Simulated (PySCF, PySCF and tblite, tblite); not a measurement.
# C6H6O3: telling isomers apart by computed NMR, part 4 of 4

PySCF and tblite. Atoms count from 0. Earlier steps stand in the parts before.

### Step 18. Boltzmann average, isomer B: properties at BP86/cc-pVDZ

What the job is given:

```
{"job": {"study": "conf", "smiles": "Cc1coc(O)cc1=O", "search": {"seed": 1169, "n_embed": 60, "ff_keep": 14, "window": 2.5, "nmax": 6, "temps": [250, 298.15, 350], "t_ref": 298.15, "order": 0.002}, "level": {"nmr": {"xc": "BP86", "basis": "cc-pVDZ"}, "sp": {"xc": "wB97X", "basis": "def2-SVP"}, "change": "BP86/cc-pVDZ; energies wB97X/def2-SVP"}, "kind": "conf"}, "charge": 0, "multiplicity": 1}
C     -2.336181    -0.012743     0.181535
C     -0.847940    -0.055865     0.100040
C     -0.116181    -1.011459     0.685392
O      1.239156    -1.083724     0.632407
C      1.888634    -0.127291    -0.056637
O      3.217351    -0.285389    -0.050820
C      1.268351     0.887825    -0.689714
C     -0.176673     1.016512    -0.668026
O     -0.790848     1.911553    -1.221676
H     -2.752094    -0.040215    -0.824118
H     -2.644709     0.932095     0.625528
H     -2.729009    -0.840102     0.765547
H     -0.526633    -1.827574     1.262509
H      3.450610    -1.074198     0.458721
H      1.851752     1.618563    -1.222601
```

Standard output:

```text
conformer  sym    E(xTB)   E(DFT)   G(298.15 K)  weight  dipole/D
    1     Cs      0.000    0.000    0.000   0.7546    5.063
    2     Cs      2.244    0.590    0.666   0.2454    2.694

mean shielding (ppm) by class
class atoms           250 K   298.15 K      350 K
  0 C  0            179.197    179.209     179.22
  1 C  1             66.687       66.7     66.712
  2 C  2             56.507     56.477     56.452
  3 O  3             129.96    129.896    129.843
  4 C  4             36.057     36.005      35.96
  5 O  5            210.342    209.988    209.689
  6 C  6            102.899    102.847    102.803
  7 C  7             28.823     28.812     28.802
  8 O  8           -141.625   -141.461   -141.322
  9 H  9,10,11       29.984     29.984     29.984
 10 H  12            24.388     24.385     24.383
 11 H  13            27.898     27.887     27.878
 12 H  14            26.547     26.558     26.568
```

Run time: 88 s. Hardware: 1 thread of Arm Neoverse V1, shared host. This counts the runs that the step sums up.

Against the first level, at 298 K (shifts, ppm; largest changes first):

```
atoms  PBE0/pcSseg-1 in acetone  BP86/cc-pVDZ  change
   O3                     238.3         211.5   -26.8
   C7                     184.1         166.2   -17.9
   O5                     148.6         131.4   -17.2
   C2                     155.3         138.6   -16.7
   C4                     175.6         159.0   -16.5
   O8                     466.4         482.9   +16.5
   C6                      97.8          92.2    -5.6
   C1                     133.0         128.4    -4.7
  H13                      6.06          3.81   -2.24
   C0                      14.5          15.8    +1.3
```

Weights: from PBE0/pcSseg-1 in acetone energies 1: 60 %, 2: 40 %; from wB97X/def2-SVP energies 1: 75 %, 2: 25 % (with a dispersion term where the level has one and the same thermal terms, so they don't follow from the SCF energies alone). Times: 46 s and 88 s.

### Step 19. Assigning the signals

What the job is given:

```
{"job": {"study": "set", "relation": "regioisomers", "members": [{"smiles": "[CH3:1][c:2]1[cH:3][c:4](=[O:5])[cH:6][c:7]([OH:8])[o:9]1"}, {"smiles": "[CH3:1][c:2]1[cH:3][o:4][c:5]([OH:6])[cH:7][c:8]1=[O:9]"}, {"smiles": "[CH3:1][c:2]1[c:3]([OH:4])[o:5][cH:6][cH:7][c:8]1=[O:9]"}], "charge": 0, "search": {"seed": 1169, "n_embed": 60, "ff_keep": 14, "window": 2.5, "nmax": 6, "temps": [250, 298.15, 350], "t_ref": 298.15, "order": 0.002}, "level": {"nmr": {"xc": "PBE0", "basis": "pcSseg-1", "solvent": "acetone"}}, "dp4": {"C": [1.5, 10], "H": [0.12, 10]}, "second_levels": [{"nmr": {"xc": "BP86", "basis": "cc-pVDZ"}, "wide": true, "sp": {"xc": "wB97X", "basis": "def2-SVP"}, "change": "BP86/cc-pVDZ; energies wB97X/def2-SVP"}], "kind": "set"}, "charge": 0, "multiplicity": 1}
C      2.276087    -0.263468     0.108482
C      0.820773     0.058633     0.019150
C      0.294585     1.278584    -0.151486
C     -1.152958     1.501473    -0.228589
O     -1.650739     2.602196    -0.383333
C     -1.919480     0.271040    -0.100664
C     -1.299419    -0.910334     0.068804
O     -1.951672    -2.072917     0.192693
O      0.040829    -1.054574     0.132526
H      2.552319    -0.959478    -0.682124
H      2.493930    -0.739838     1.063166
H      2.867633     0.640500     0.014460
H      0.934603     2.140850    -0.237878
H     -2.993833     0.309850    -0.142228
H     -1.317072    -2.794527     0.305109
```

Standard output:

```text
isomer  G rel   conformers  SMILES
A     0.000      2   Cc1cc(=O)cc(O)o1
B     2.254      2   Cc1coc(O)cc1=O
C     3.391      2   Cc1c(O)occc1=O

signals of isomer B at the second level: probabilities [0.0, 1.0, 0.0]
```

The 3 candidates (regioisomers), with energies and dipoles from their ensembles above, at 298 K; shieldings at PBE0/pcSseg-1 in acetone:

```
isomer            SMILES  conformers    ΔE    ΔG  μ rms (D)
     A  Cc1cc(=O)cc(O)o1           2  0.00  0.00       7.04
     B    Cc1coc(O)cc1=O           2  2.14  2.25       5.92
     C    Cc1c(O)occc1=O           2  3.19  3.39       6.50
```

Energies in kcal/mol.

The signals of isomer B, computed at a second level (BP86/cc-pVDZ), stand in for a spectrum. The test takes 6 C values, 5 H values (hydrogens on carbon alone). Each candidate's shieldings are matched to them as sorted lists by a straight-line fit, or by a shift alone where signals are few or close (slope 1; a small slope inflates the errors), and the errors are weighed by Student-t tails (C: width 1.5 ppm, H: width 0.12 ppm).

```
candidate  C slope  C mean error  C largest  H slope  H mean error  H largest   P(C)   P(H)  P(all)
        A     1.09           7.9       19.3     0.72          0.36       0.91    0.0    0.0     0.0
        B     1.13           2.4        6.1     1.07          0.06       0.14  100.0  100.0   100.0
        C     1.13           6.2       14.7     1.11          0.20       0.49    0.0    0.0     0.0
```

Errors in ppm, probabilities in per cent.

### Step 20. Summary of results

The summary covers parts 1 to 4.

| quantity | value |
| --- | --- |
| conformers, isomer A | 2; the first in weight is no. 1 (Cs), 60 % at 298 K |
| root-mean-square dipole, isomer A | 7.04 D |
| averaged 13C shifts, isomer A (PBE0/pcSseg-1 in acetone) | 184.2, 175.1, 172.0, 120.4, 97.2, 23.2 ppm |
| averaged 1H shifts, isomer A (PBE0/pcSseg-1 in acetone) | 6.19, 6.01, 5.67, 2.45 ppm |
| conformers, isomer B | 2; the first in weight is no. 1 (Cs), 60 % at 298 K |
| root-mean-square dipole, isomer B | 5.92 D |
| averaged 13C shifts, isomer B (PBE0/pcSseg-1 in acetone) | 184.1, 175.6, 155.3, 133.0, 97.8, 14.5 ppm |
| averaged 1H shifts, isomer B (PBE0/pcSseg-1 in acetone) | 7.87, 6.06, 5.80, 1.98 ppm |
| conformers, isomer C | 2; the first in weight is no. 1 (C1), 82 % at 298 K |
| root-mean-square dipole, isomer C | 6.50 D |
| averaged 13C shifts, isomer C (PBE0/pcSseg-1 in acetone) | 183.1, 171.6, 159.7, 122.3, 108.4, 9.2 ppm |
| averaged 1H shifts, isomer C (PBE0/pcSseg-1 in acetone) | 7.94, 6.42, 6.01, 2.02 ppm |
| lowest in free energy | isomer A |
| signals of B (BP86/cc-pVDZ) | best fit B, 100 % |

What this shows: Conformer 1 leads for isomer A with 60 % at 298 K, and its share goes from 61 % at 250 K to 58 % at 350 K. Among conformers of isomer A over 5 %, H14 differs by 0.27 ppm, while the average moves by 0.01 ppm from 250 to 350 K. Protons on O, N, S or Se exchange and bind to solvent, so their values hold for the lone molecule only. Conformer 1 leads for isomer B with 60 % at 298 K, and its share goes from 61 % at 250 K to 58 % at 350 K. Among conformers of isomer B over 5 %, H13 differs by 0.28 ppm, while the average moves by 0.01 ppm from 250 to 350 K. Conformer 1 leads for isomer C with 82 % at 298 K, and its share goes from 85 % at 250 K to 79 % at 350 K. Among conformers of isomer C over 5 %, C0 differs by 4.1 ppm, while the average moves by 0.3 ppm from 250 to 350 K. Conformer 1 of isomer C (82 % of the weight) has an imaginary mode: no true minimum, yet counted in the averages. Between PBE0/pcSseg-1 in acetone and BP86/cc-pVDZ, O3 of isomer B changes most, by 26.8 ppm; the energies behind both averages, dispersion terms included where typed, rank the same conformer first. The test names the right isomer, B, with 100 %. The stand-in spectrum is computed, so it shares geometries and errors with the candidates; a measured one would test harder.
